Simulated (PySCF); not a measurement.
**BAt+: from the state search to spectroscopic constants**

One job finds the state of BAt+, follows it along the bond with each method and fits the curves.

Computed with PySCF 2.14.0. Level: B def2-SVP, At def2-SVP with ECP60, scalar-relativistic core potentials.

**1. The job**

A driver script around PySCF takes these settings:

```
atoms                         : B, At
charge                        : 1
basis                         : B def2-SVP, At def2-SVP with ECP60
Hamiltonian                   : scalar-relativistic core potentials
basis functions               : 40
electrons treated             : 29
masses in u                   : 11.0093, 209.9871
levels                        : PBE0, PBE, r²SCAN, PBEsol, PW91, BP86, HSE06, HF, MP2, SCS-MP2, CCSD, CCSD(T)
grid                          : 80 radial by 434 angular points
occupations                   : held fixed by the projection of orbital angular momentum
dissociation limit            : B+ + At, each in its ground configuration
starting distance in angstrom : 2.340
values of 2S to try           : 1, 3
```

Started as:

```bash
$ OMP_NUM_THREADS=1 python dia.py task.json out
```

After the search, every level is run at each distance in turn; below they are sorted by level.

**2. Which determinant to follow**

At the starting distance of 2.340 Å the search finds these solutions (others can lie among them):

```
2Ms+1   unpaired          term  E (eV)  ⟨S²⟩  ⟨Lz²⟩  μ (D)
    2        σ ↑           ²Σ⁺    0.00  0.77   0.00  -4.18
    2        π ↑            ²Π    0.91  0.75   1.01  -1.93
    4  σ ↑, π ↑↑  not assigned    2.35  3.76   2.00  -1.76
    4  σ ↑, π ↑↑  not assigned    2.54  3.76   2.00  -1.90
    2  σ ↑, π ↑↓  not assigned    2.66  1.75   2.00  -1.94
    2        π ↑            ²Π    3.16  0.86   1.01  -4.62
    2  σ ↑, π ↑↓  not assigned    3.35  1.77   2.01  -1.23
    4  σ ↑↑, π ↑            ⁴Π    4.89  3.75   1.01  -3.90
    4      π ↑↑↑            ⁴Π    5.40  3.76   1.00   1.95
    4  σ ↑↑, π ↑            ⁴Π    5.64  3.79   1.00  -2.92
```

10 of 11 solutions are listed, lowest first.

A term symbol stands only where ⟨S²⟩ and ⟨Lz²⟩ are near those of a pure state. A positive dipole points from B to At; in an ion it is taken about the centre of mass and does not tell which atom is negative.

The most promising solutions are followed along the bond (rough minima from three points):

```
2Ms+1   unpaired  R at minimum (Å)  energy at minimum (eV)
    2        σ ↑              2.06                    0.00
    2        π ↑     not bracketed                  ≤ 1.32
    4  σ ↑, π ↑↑              2.30                    2.89
```

The search made 11 SCF attempts at the starting distance; with the short scans it took 7.2 s of wall time (1 thread of Arm Neoverse V1, shared host).

**3. First curve: PBE0**

State followed: ²Σ⁺ (doublet), unpaired electrons σ ↑. The scan is laid around 2.062 Å.

Output of the SCF at 2.062 Å:

```text
******** <class 'pyscf.dft.uks_symm.SymAdaptedUKS'> ********
method = SymAdaptedUKS
initial guess = minao
damping factor = 0
level_shift factor = 0
DIIS = <class 'pyscf.scf.diis.CDIIS'>
diis_start_cycle = 1
diis_space = 10
diis_damp = 0
SCF conv_tol = 1e-09
SCF conv_tol_grad = None
SCF max_cycles = 60
direct_scf = False
max_memory 909 MB (current use 267 MB)
number electrons alpha = 15  beta = 14
XC library pyscf.dft.libxc version 7.0.0
    S. Lehtola, C. Steigemann, M. J.T. Oliveira, and M. A.L. Marques.,  SoftwareX 7, 1–5 (2018)
XC functionals = PBE0
    C. Adamo and V. Barone.,  J. Chem. Phys. 110, 6158 (1999)
    M. Ernzerhof and G. E. Scuseria.,  J. Chem. Phys. 110, 5029 (1999)
small_rho_cutoff = 0
Overwritten attributes  get_occ get_k get_hcore get_jk get_j  of <class 'pyscf.dft.uks_symm.SymAdaptedUKS'>
<class 'pyscf.dft.uks_symm.SymAdaptedUKS'> does not have attributes  refdm
Set gradient conv threshold to 3.16228e-05
init E= -286.826930098086
cycle= 1 E= -286.859758499189  delta_E= -0.0328  |g|= 0.0173  |ddm|= 0.0704
cycle= 2 E= -286.859707526284  delta_E= 5.1e-05  |g|= 0.0202  |ddm|= 0.0657
cycle= 3 E= -286.859947248036  delta_E= -0.00024  |g|= 0.00888  |ddm|= 0.0406
cycle= 4 E= -286.860012003064  delta_E= -6.48e-05  |g|= 0.000986  |ddm|= 0.0128
cycle= 5 E= -286.860013280808  delta_E= -1.28e-06  |g|= 0.000262  |ddm|= 0.00216
cycle= 6 E= -286.860013522527  delta_E= -2.42e-07  |g|= 8.03e-05  |ddm|= 0.00125
cycle= 7 E= -286.860013573032  delta_E= -5.05e-08  |g|= 3.26e-05  |ddm|= 0.00066
cycle= 8 E= -286.860013581044  delta_E= -8.01e-09  |g|= 6.39e-06  |ddm|= 0.000325
cycle= 9 E= -286.860013581231  delta_E= -1.87e-10  |g|= 1.01e-06  |ddm|= 5.17e-05
Extra cycle  E= -286.86001358123  delta_E= 6.25e-13  |g|= 1.42e-06  |ddm|= 3.94e-06
converged SCF energy = -286.86001358123  <S^2> = 0.76811713  2S+1 = 2.0180358
```

Points of the scan, energies from the lowest:

```
 R (Å)  E (eV)  μ (D)  Mulliken charge of B (e)  Mayer bond order  ⟨S²⟩  HOMO (eV)  LUMO (eV)
1.7733  1.3255  -1.42                      0.17              2.31  0.76     -14.92      -9.62
1.8558  0.5849  -1.79                      0.26              2.22  0.77     -15.06      -9.86
1.9383  0.1795  -2.18                      0.33              2.13  0.77     -15.19     -10.11
2.0001  0.0379  -2.49                      0.38              2.07  0.77     -15.10     -10.30
2.0620  0.0000  -2.79                      0.42              2.01  0.77     -14.93     -10.50
2.1239  0.0410  -3.10                      0.45              1.95  0.77     -14.76     -10.70
2.2063  0.1829  -3.52                      0.48              1.86  0.77     -14.55     -10.95
2.3094  0.4484  -4.03                      0.51              1.75  0.77     -14.31     -11.24
2.4332  0.8246  -4.64                      0.54              1.58  0.77     -14.04     -11.53
2.5981  1.3222  -5.44                      0.56              1.34  0.77     -13.72     -11.78
```

The fit gives Re = 2.058 Å, ωe = 737 cm⁻¹, ωexe = 4.19 cm⁻¹, αe = 0.00258 cm⁻¹, Be = 0.3806 cm⁻¹, De = 3.27 eV, μ = -2.77 D.

Orbitals nearest the gap at 2.062 Å:

```
spin  orbital  ε (eV)  filled                        made of
   α        σ  -29.16     yes                      At s 91 %
   β        σ  -29.05     yes                      At s 91 %
   α        σ  -19.82     yes            B s 56 %, At p 35 %
   β        σ  -19.03     yes            At p 44 %, B s 40 %
   α        σ  -15.33     yes  B p 46 %, B s 28 %, At p 25 %
   α        π  -14.99     yes            At p 80 %, B p 19 %
   α        π  -14.99     yes            At p 80 %, B p 19 %
   β        π  -14.93     yes            At p 87 %, B p 12 %
   β        π  -14.93     yes            At p 87 %, B p 12 %
   β        σ  -10.50      no  B s 59 %, At p 21 %, B p 20 %
   α        π   -9.40      no            B p 77 %, At p 20 %
   α        π   -9.40      no            B p 77 %, At p 20 %
   β        π   -8.36      no            B p 82 %, At p 13 %
```

Polarisability there: 56.2 bohr³ along the bond, 27.2 across it. Without diffuse functions these come out too small, above all across the bond.

**4. Orbitals, density and potential**

Orbitals, density, ELF and potential are computed afterwards from the orbital file.

Frontier orbitals at PBE0 (alpha spin), with the share of their density that lies nearest to each atom:

```
orbital  energy (eV)            lies on
   HOMO       -14.99  At2 74 %; B1 26 %
   LUMO        -9.40  B1 75 %; At2 25 %
```

ELF in a plane through or near 2 of the atoms.

Values, 10 rows by 14 columns:
```
0.00 0.00 0.00 0.00 0.00 0.01 0.03 0.09 0.16 0.15 0.09 0.02 0.00 0.00
0.00 0.00 0.01 0.06 0.08 0.08 0.16 0.33 0.53 0.53 0.41 0.17 0.03 0.00
0.00 0.02 0.18 0.50 0.46 0.35 0.34 0.48 0.71 0.73 0.65 0.34 0.07 0.01
0.00 0.26 0.80 0.95 0.87 0.68 0.72 0.62 0.49 0.50 0.65 0.57 0.14 0.02
0.01 0.62 0.96 0.99 0.49 0.17 0.83 0.42 0.68 0.71 0.43 0.62 0.23 0.03
0.02 0.68 0.97 1.00 0.26 0.89 0.78 0.36 0.65 0.38 0.50 0.61 0.25 0.04
0.01 0.47 0.92 0.99 0.88 0.43 0.81 0.54 0.40 0.46 0.46 0.62 0.19 0.03
0.00 0.09 0.51 0.83 0.74 0.57 0.54 0.58 0.70 0.72 0.72 0.47 0.10 0.02
0.00 0.01 0.09 0.31 0.30 0.23 0.26 0.43 0.67 0.69 0.58 0.28 0.06 0.01
0.00 0.00 0.00 0.01 0.02 0.03 0.09 0.22 0.35 0.34 0.24 0.08 0.01 0.00
```
The map spans 7.3 Å across and 5.2 Å up, centred on the molecule. Atoms in the plane (x, y in Å): B1 (-1.0, 0.0), At2 (1.0, 0.0).

On the surface of density 0.002 e/bohr³ the electrostatic potential runs from 5.65 to 7.47 V.

The spin density lies nearest to B1 84 %; At2 16 % (both signs).

Core electrons inside the core potentials are missing from the density.

**5. Higher solutions at PBE0**

State 2: ²Π (doublet), unpaired electrons π ↑, an excited solution.

Log of the SCF at 2.062 Å:

```text
******** <class 'pyscf.dft.uks_symm.SymAdaptedUKS'> ********
method = SymAdaptedUKS
initial guess = minao
damping factor = 0
level_shift factor = 0
DIIS = <class 'pyscf.scf.diis.CDIIS'>
diis_start_cycle = 1
diis_space = 10
diis_damp = 0
SCF conv_tol = 1e-09
SCF conv_tol_grad = None
SCF max_cycles = 60
direct_scf = False
max_memory 909 MB (current use 278 MB)
number electrons alpha = 15  beta = 14
XC library pyscf.dft.libxc version 7.0.0
    S. Lehtola, C. Steigemann, M. J.T. Oliveira, and M. A.L. Marques.,  SoftwareX 7, 1–5 (2018)
XC functionals = PBE0
    C. Adamo and V. Barone.,  J. Chem. Phys. 110, 6158 (1999)
    M. Ernzerhof and G. E. Scuseria.,  J. Chem. Phys. 110, 5029 (1999)
small_rho_cutoff = 0
Set gradient conv threshold to 3.16228e-05
init E= -286.761207764962
cycle= 1 E= -286.771470236958  delta_E= -0.0103  |g|= 0.0245  |ddm|= 0.101
cycle= 2 E= -286.771086736504  delta_E= 0.000384  |g|= 0.0337  |ddm|= 0.15
cycle= 3 E= -286.772096844519  delta_E= -0.00101  |g|= 0.00224  |ddm|= 0.0696
cycle= 4 E= -286.772100426368  delta_E= -3.58e-06  |g|= 0.000368  |ddm|= 0.00464
cycle= 5 E= -286.772100545816  delta_E= -1.19e-07  |g|= 6.88e-05  |ddm|= 0.000826
cycle= 6 E= -286.772100552186  delta_E= -6.37e-09  |g|= 1.26e-05  |ddm|= 0.000322
cycle= 7 E= -286.772100552774  delta_E= -5.87e-10  |g|= 4.08e-06  |ddm|= 0.000105
Extra cycle  E= -286.772100552814  delta_E= -4.05e-11  |g|= 2.91e-06  |ddm|= 2.56e-05
converged SCF energy = -286.772100552814  <S^2> = 0.7524306  2S+1 = 2.0024291
```

Re = 2.558 Å, ωe = 347 cm⁻¹, ωexe = 2.26 cm⁻¹, αe = 0.00218 cm⁻¹, Be = 0.2462 cm⁻¹, μ = -3.50 D. Its minimum lies 1.31 eV above that of the lowest state.

State 3: quartet, unpaired electrons σ ↑, π ↑↑, an excited solution.

Output of the SCF at 2.062 Å:

```text
******** <class 'pyscf.dft.uks_symm.SymAdaptedUKS'> ********
method = SymAdaptedUKS
initial guess = minao
damping factor = 0
level_shift factor = 0
DIIS = <class 'pyscf.scf.diis.CDIIS'>
diis_start_cycle = 1
diis_space = 10
diis_damp = 0
SCF conv_tol = 1e-09
SCF conv_tol_grad = None
SCF max_cycles = 60
direct_scf = False
max_memory 909 MB (current use 278 MB)
number electrons alpha = 16  beta = 13
XC library pyscf.dft.libxc version 7.0.0
    S. Lehtola, C. Steigemann, M. J.T. Oliveira, and M. A.L. Marques.,  SoftwareX 7, 1–5 (2018)
XC functionals = PBE0
    C. Adamo and V. Barone.,  J. Chem. Phys. 110, 6158 (1999)
    M. Ernzerhof and G. E. Scuseria.,  J. Chem. Phys. 110, 5029 (1999)
small_rho_cutoff = 0
Set gradient conv threshold to 3.16228e-05
init E= -286.723925087375
cycle= 1 E= -286.741195064845  delta_E= -0.0173  |g|= 0.0108  |ddm|= 0.0687
cycle= 2 E= -286.74126167778  delta_E= -6.66e-05  |g|= 0.00696  |ddm|= 0.0369
cycle= 3 E= -286.741292025478  delta_E= -3.03e-05  |g|= 0.00168  |ddm|= 0.016
cycle= 4 E= -286.741294057473  delta_E= -2.03e-06  |g|= 0.00049  |ddm|= 0.00321
cycle= 5 E= -286.741294343282  delta_E= -2.86e-07  |g|= 0.000127  |ddm|= 0.00114
cycle= 6 E= -286.741294380708  delta_E= -3.74e-08  |g|= 2.13e-05  |ddm|= 0.000531
cycle= 7 E= -286.741294381866  delta_E= -1.16e-09  |g|= 3.48e-06  |ddm|= 9.83e-05
cycle= 8 E= -286.74129438189  delta_E= -2.4e-11  |g|= 6.37e-07  |ddm|= 1.25e-05
Extra cycle  E= -286.741294381891  delta_E= -8.53e-13  |g|= 2.9e-07  |ddm|= 2.28e-06
converged SCF energy = -286.741294381891  <S^2> = 3.7541428  2S+1 = 4.0020708
```

Re = 2.293 Å, ωe = 491 cm⁻¹; the determinant mixes terms (⟨S²⟩ = 3.75, ⟨Lz²⟩ = 2.00), so these belong to no real state. Its minimum lies 2.88 eV above that of the lowest state.

Energy (eV) from the lowest point of the lowest state:

```
R (Å)  lowest  state 2  state 3
1.773   1.325    5.539    5.790
1.856   0.585    4.270    4.664
1.938   0.179    3.338    3.900
2.000   0.038    2.808    3.507
2.062   0.000    2.392    3.231
2.124   0.041    2.069    3.048
2.206   0.183    1.754    2.916
2.309   0.448    1.502    2.877
2.433   0.825    1.349    2.950
2.598   1.322    1.310    3.150
```

**6. PBE**

Output of the SCF at 2.062 Å:

```text
******** <class 'pyscf.dft.uks_symm.SymAdaptedUKS'> ********
method = SymAdaptedUKS
initial guess = minao
damping factor = 0
level_shift factor = 0
DIIS = <class 'pyscf.scf.diis.CDIIS'>
diis_start_cycle = 1
diis_space = 10
diis_damp = 0
SCF conv_tol = 1e-09
SCF conv_tol_grad = None
SCF max_cycles = 60
direct_scf = False
max_memory 909 MB (current use 278 MB)
number electrons alpha = 15  beta = 14
XC library pyscf.dft.libxc version 7.0.0
    S. Lehtola, C. Steigemann, M. J.T. Oliveira, and M. A.L. Marques.,  SoftwareX 7, 1–5 (2018)
XC functionals = PBE
    J. P. Perdew, K. Burke, and M. Ernzerhof.,  Phys. Rev. Lett. 77, 3865 (1996)
    J. P. Perdew, K. Burke, and M. Ernzerhof.,  Phys. Rev. Lett. 78, 1396 (1997)
    J. P. Perdew, K. Burke, and M. Ernzerhof.,  Phys. Rev. Lett. 77, 3865 (1996)
    J. P. Perdew, K. Burke, and M. Ernzerhof.,  Phys. Rev. Lett. 78, 1396 (1997)
small_rho_cutoff = 0
Set gradient conv threshold to 3.16228e-05
init E= -286.873076070206
cycle= 1 E= -286.87055623857  delta_E= 0.00252  |g|= 0.0671  |ddm|= 0.182
cycle= 2 E= -286.833601167427  delta_E= 0.037  |g|= 0.209  |ddm|= 0.395
cycle= 3 E= -286.874398843617  delta_E= -0.0408  |g|= 0.00569  |ddm|= 0.31
cycle= 4 E= -286.874412588897  delta_E= -1.37e-05  |g|= 0.00321  |ddm|= 0.00852
cycle= 5 E= -286.87442087572  delta_E= -8.29e-06  |g|= 0.000774  |ddm|= 0.0043
cycle= 6 E= -286.874421412993  delta_E= -5.37e-07  |g|= 3.32e-05  |ddm|= 0.00109
cycle= 7 E= -286.874421414369  delta_E= -1.38e-09  |g|= 5.41e-06  |ddm|= 7.77e-05
cycle= 8 E= -286.874421414473  delta_E= -1.04e-10  |g|= 3.83e-06  |ddm|= 3.09e-05
Extra cycle  E= -286.874421414338  delta_E= 1.35e-10  |g|= 1.35e-05  |ddm|= 2.43e-05
converged SCF energy = -286.874421414338  <S^2> = 0.7683211  2S+1 = 2.0182379
```

Re = 2.074 Å, ωe = 714 cm⁻¹, ωexe = 3.93 cm⁻¹, αe = 0.00256 cm⁻¹, Be = 0.3747 cm⁻¹, De = 3.64 eV, μ = -2.54 D. 5.7 s of CPU time for 12 points, integrals apart.

**7. r²SCAN (meta-GGA)**

Output of the SCF at 2.062 Å:

```text
******** <class 'pyscf.dft.uks_symm.SymAdaptedUKS'> ********
method = SymAdaptedUKS
initial guess = minao
damping factor = 0
level_shift factor = 0
DIIS = <class 'pyscf.scf.diis.CDIIS'>
diis_start_cycle = 1
diis_space = 10
diis_damp = 0
SCF conv_tol = 1e-09
SCF conv_tol_grad = None
SCF max_cycles = 60
direct_scf = False
max_memory 909 MB (current use 279 MB)
number electrons alpha = 15  beta = 14
XC library pyscf.dft.libxc version 7.0.0
    S. Lehtola, C. Steigemann, M. J.T. Oliveira, and M. A.L. Marques.,  SoftwareX 7, 1–5 (2018)
XC functionals = R2SCAN
    J. W. Furness, A. D. Kaplan, J. Ning, J. P. Perdew, and J. Sun.,  J. Phys. Chem. Lett. 11, 8208-8215 (2020)
    J. W. Furness, A. D. Kaplan, J. Ning, J. P. Perdew, and J. Sun.,  J. Phys. Chem. Lett. 11, 9248-9248 (2020)
    J. W. Furness, A. D. Kaplan, J. Ning, J. P. Perdew, and J. Sun.,  J. Phys. Chem. Lett. 11, 8208-8215 (2020)
    J. W. Furness, A. D. Kaplan, J. Ning, J. P. Perdew, and J. Sun.,  J. Phys. Chem. Lett. 11, 9248-9248 (2020)
small_rho_cutoff = 0
Set gradient conv threshold to 3.16228e-05
init E= -286.991535732166
cycle= 1 E= -286.991850325529  delta_E= -0.000315  |g|= 0.0113  |ddm|= 0.0634
cycle= 2 E= -286.99120478081  delta_E= 0.000646  |g|= 0.0294  |ddm|= 0.0572
cycle= 3 E= -286.991937342052  delta_E= -0.000733  |g|= 0.00399  |ddm|= 0.0458
cycle= 4 E= -286.991952260938  delta_E= -1.49e-05  |g|= 0.000747  |ddm|= 0.00554
cycle= 5 E= -286.99195444623  delta_E= -2.19e-06  |g|= 0.00021  |ddm|= 0.00428
cycle= 6 E= -286.991954769896  delta_E= -3.24e-07  |g|= 9.61e-05  |ddm|= 0.00211
cycle= 7 E= -286.991954789835  delta_E= -1.99e-08  |g|= 7.66e-06  |ddm|= 0.000499
cycle= 8 E= -286.991954789921  delta_E= -8.67e-11  |g|= 1.47e-06  |ddm|= 3.27e-05
Extra cycle  E= -286.991954789911  delta_E= 1.01e-11  |g|= 3.73e-06  |ddm|= 7.49e-06
converged SCF energy = -286.991954789911  <S^2> = 0.77794836  2S+1 = 2.0277558
```

Re = 2.064 Å, ωe = 735 cm⁻¹, ωexe = 3.92 cm⁻¹, αe = 0.00249 cm⁻¹, Be = 0.3781 cm⁻¹, De = 3.55 eV, μ = -2.77 D. 8.5 s of CPU time for 12 points, integrals apart.

**8. PBEsol (GGA)**

Log of the SCF at 2.062 Å:

```text
******** <class 'pyscf.dft.uks_symm.SymAdaptedUKS'> ********
method = SymAdaptedUKS
initial guess = minao
damping factor = 0
level_shift factor = 0
DIIS = <class 'pyscf.scf.diis.CDIIS'>
diis_start_cycle = 1
diis_space = 10
diis_damp = 0
SCF conv_tol = 1e-09
SCF conv_tol_grad = None
SCF max_cycles = 60
direct_scf = False
max_memory 909 MB (current use 289 MB)
number electrons alpha = 15  beta = 14
XC library pyscf.dft.libxc version 7.0.0
    S. Lehtola, C. Steigemann, M. J.T. Oliveira, and M. A.L. Marques.,  SoftwareX 7, 1–5 (2018)
XC functionals = PBEsol
    J. P. Perdew, A. Ruzsinszky, G. I. Csonka, O. A. Vydrov, G. E. Scuseria, L. A. Constantin, X. Zhou, and K. Burke.,  Phys. Rev. Lett. 100, 136406 (2008)
    J. P. Perdew, A. Ruzsinszky, G. I. Csonka, O. A. Vydrov, G. E. Scuseria, L. A. Constantin, X. Zhou, and K. Burke.,  Phys. Rev. Lett. 100, 136406 (2008)
small_rho_cutoff = 0
Set gradient conv threshold to 3.16228e-05
init E= -286.505387548555
cycle= 1 E= -286.50523861849  delta_E= 0.000149  |g|= 0.0469  |ddm|= 0.171
cycle= 2 E= -286.486447001022  delta_E= 0.0188  |g|= 0.151  |ddm|= 0.277
cycle= 3 E= -286.507004536515  delta_E= -0.0206  |g|= 0.00592  |ddm|= 0.221
cycle= 4 E= -286.507030949013  delta_E= -2.64e-05  |g|= 0.00178  |ddm|= 0.00692
cycle= 5 E= -286.507033448607  delta_E= -2.5e-06  |g|= 0.000284  |ddm|= 0.00272
cycle= 6 E= -286.507033544879  delta_E= -9.63e-08  |g|= 4.46e-05  |ddm|= 0.000602
cycle= 7 E= -286.507033554722  delta_E= -9.84e-09  |g|= 1.39e-05  |ddm|= 0.000291
cycle= 8 E= -286.507033555721  delta_E= -9.99e-10  |g|= 7.67e-06  |ddm|= 0.000123
Extra cycle  E= -286.507033555003  delta_E= 7.18e-10  |g|= 2.99e-05  |ddm|= 5.23e-05
converged SCF energy = -286.507033555003  <S^2> = 0.77166315  2S+1 = 2.0215471
```

Re = 2.065 Å, ωe = 727 cm⁻¹, ωexe = 3.80 cm⁻¹, αe = 0.00250 cm⁻¹, Be = 0.3779 cm⁻¹, De = 3.79 eV, μ = -2.59 D. 4.3 s of CPU time for 12 points, integrals apart.

**9. PW91**

The SCF at the reference distance, 2.062 Å, printed:

```text
******** <class 'pyscf.dft.uks_symm.SymAdaptedUKS'> ********
method = SymAdaptedUKS
initial guess = minao
damping factor = 0
level_shift factor = 0
DIIS = <class 'pyscf.scf.diis.CDIIS'>
diis_start_cycle = 1
diis_space = 10
diis_damp = 0
SCF conv_tol = 1e-09
SCF conv_tol_grad = None
SCF max_cycles = 60
direct_scf = False
max_memory 909 MB (current use 289 MB)
number electrons alpha = 15  beta = 14
XC library pyscf.dft.libxc version 7.0.0
    S. Lehtola, C. Steigemann, M. J.T. Oliveira, and M. A.L. Marques.,  SoftwareX 7, 1–5 (2018)
XC functionals = PW91,PW91
    J. P. Perdew. In P. Ziesche and H. Eschrig, editors, Proceedings of the 75. WE-Heraeus-Seminar and 21st Annual International Symposium on Electronic Structure of Solids, 11. Berlin, 1991. Akademie Verlag.
    J. P. Perdew, J. A. Chevary, S. H. Vosko, K. A. Jackson, M. R. Pederson, D. J. Singh, and C. Fiolhais.,  Phys. Rev. B 46, 6671 (1992)
    J. P. Perdew, J. A. Chevary, S. H. Vosko, K. A. Jackson, M. R. Pederson, D. J. Singh, and C. Fiolhais.,  Phys. Rev. B 48, 4978 (1993)
    J. P. Perdew. In P. Ziesche and H. Eschrig, editors, Proceedings of the 75. WE-Heraeus-Seminar and 21st Annual International Symposium on Electronic Structure of Solids, 11. Berlin, 1991. Akademie Verlag.
    J. P. Perdew, J. A. Chevary, S. H. Vosko, K. A. Jackson, M. R. Pederson, D. J. Singh, and C. Fiolhais.,  Phys. Rev. B 46, 6671 (1992)
    J. P. Perdew, J. A. Chevary, S. H. Vosko, K. A. Jackson, M. R. Pederson, D. J. Singh, and C. Fiolhais.,  Phys. Rev. B 48, 4978 (1993)
small_rho_cutoff = 0
Set gradient conv threshold to 3.16228e-05
init E= -286.993550059914
cycle= 1 E= -286.991540552203  delta_E= 0.00201  |g|= 0.0622  |ddm|= 0.185
cycle= 2 E= -286.958733162511  delta_E= 0.0328  |g|= 0.196  |ddm|= 0.37
cycle= 3 E= -286.994891689438  delta_E= -0.0362  |g|= 0.00475  |ddm|= 0.29
cycle= 4 E= -286.994898590616  delta_E= -6.9e-06  |g|= 0.00293  |ddm|= 0.00854
cycle= 5 E= -286.994905827751  delta_E= -7.24e-06  |g|= 0.0006  |ddm|= 0.00389
cycle= 6 E= -286.994906135588  delta_E= -3.08e-07  |g|= 3.81e-05  |ddm|= 0.000845
cycle= 7 E= -286.994906137021  delta_E= -1.43e-09  |g|= 4.31e-06  |ddm|= 6.17e-05
cycle= 8 E= -286.994906137077  delta_E= -5.55e-11  |g|= 1.45e-06  |ddm|= 1.9e-05
Extra cycle  E= -286.994906137074  delta_E= 2.84e-12  |g|= 3.63e-06  |ddm|= 9.63e-06
converged SCF energy = -286.994906137074  <S^2> = 0.76896641  2S+1 = 2.0188773
```

Re = 2.073 Å, ωe = 714 cm⁻¹, ωexe = 3.92 cm⁻¹, αe = 0.00256 cm⁻¹, Be = 0.3750 cm⁻¹, De = 3.67 eV, μ = -2.55 D. 4.5 s of CPU time for 12 points, integrals apart.

**10. BP86**

Output of the SCF at 2.062 Å:

```text
******** <class 'pyscf.dft.uks_symm.SymAdaptedUKS'> ********
method = SymAdaptedUKS
initial guess = minao
damping factor = 0
level_shift factor = 0
DIIS = <class 'pyscf.scf.diis.CDIIS'>
diis_start_cycle = 1
diis_space = 10
diis_damp = 0
SCF conv_tol = 1e-09
SCF conv_tol_grad = None
SCF max_cycles = 60
direct_scf = False
max_memory 909 MB (current use 289 MB)
number electrons alpha = 15  beta = 14
XC library pyscf.dft.libxc version 7.0.0
    S. Lehtola, C. Steigemann, M. J.T. Oliveira, and M. A.L. Marques.,  SoftwareX 7, 1–5 (2018)
XC functionals = B88,P86
    A. D. Becke.,  Phys. Rev. A 38, 3098 (1988)
    J. P. Perdew.,  Phys. Rev. B 33, 8822 (1986)
small_rho_cutoff = 0
Set gradient conv threshold to 3.16228e-05
init E= -287.04865473195
cycle= 1 E= -287.047867725398  delta_E= 0.000787  |g|= 0.049  |ddm|= 0.175
cycle= 2 E= -287.026752665361  delta_E= 0.0211  |g|= 0.159  |ddm|= 0.295
cycle= 3 E= -287.049940490615  delta_E= -0.0232  |g|= 0.00378  |ddm|= 0.23
cycle= 4 E= -287.049947697112  delta_E= -7.21e-06  |g|= 0.00185  |ddm|= 0.00639
cycle= 5 E= -287.049950300646  delta_E= -2.6e-06  |g|= 0.000524  |ddm|= 0.00256
cycle= 6 E= -287.049950553116  delta_E= -2.52e-07  |g|= 1.99e-05  |ddm|= 0.000776
cycle= 7 E= -287.049950555444  delta_E= -2.33e-09  |g|= 9.5e-06  |ddm|= 0.000133
cycle= 8 E= -287.049950555834  delta_E= -3.9e-10  |g|= 4.68e-06  |ddm|= 7.01e-05
Extra cycle  E= -287.049950555611  delta_E= 2.23e-10  |g|= 1.69e-05  |ddm|= 3.01e-05
converged SCF energy = -287.049950555611  <S^2> = 0.76670521  2S+1 = 2.016636
```

Re = 2.080 Å, ωe = 704 cm⁻¹, ωexe = 3.99 cm⁻¹, αe = 0.00260 cm⁻¹, Be = 0.3726 cm⁻¹, De = 3.46 eV, μ = -2.67 D.

(Part 1 of 2 ends here.)
